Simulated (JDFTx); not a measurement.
Input of a JDFTx 1.7.0 (patched build) run:

File BOF.in:

```
lattice \
   11.0000000000     0.0000000000     0.0000000000 \
    0.0000000000    11.0000000000     0.0000000000 \
    0.0000000000     0.0000000000    10.0000000000
latt-scale 1.889726124626 1.889726124626 1.889726124626
coords-type Lattice
ion O      0.5914772700     0.4500045500     0.5518850000 1
ion B      0.5039500000     0.5003227300     0.5048850000 1
ion F      0.4108863600     0.5538136400     0.4549150000 1

ion-species pseudo/O.upf
ion-species pseudo/B.upf
ion-species pseudo/F.upf
elec-cutoff 42 252
elec-ex-corr gga-PBEsol
kpoint-folding 1 1 1
elec-n-bands 8
symmetries none
electronic-minimize nIterations 100 energyDiffThreshold 1e-07
elec-eigen-algo CG
coulomb-interaction Isolated
coulomb-truncation-embed 0.501182 0.501909 0.503400
core-overlap-check none
forces-output-coords Cartesian

dump-name run.$VAR
dump End Ecomponents EigStats BandEigs Kpoints Forces Dipole ElecDensity Dtot KEdensity
```

Potentials or basis: PseudoDojo-SR-PBEsol-0.4.1-standard with smoothed tails.

Launch:

```sh
$ jdftx -c 1 -i BOF.in -o BOF.out
```

**Question.** What does it give for the Loewdin charges?

**Answer.** O -0.41; B +0.81; F -0.21 e.

**Question.** What does it give for the largest force?

**Answer.** 0.887 eV/Å.

Forces on the atoms (eV/Å):
```
O    0.708 -0.407  0.345
B   -0.482  0.277 -0.235
F   -0.215  0.124 -0.104
```

The PBEsol single point behind this (3 atoms in its input) took 2.4 min on one thread of Arm Neoverse V2. The host was shared, so the time is rough.
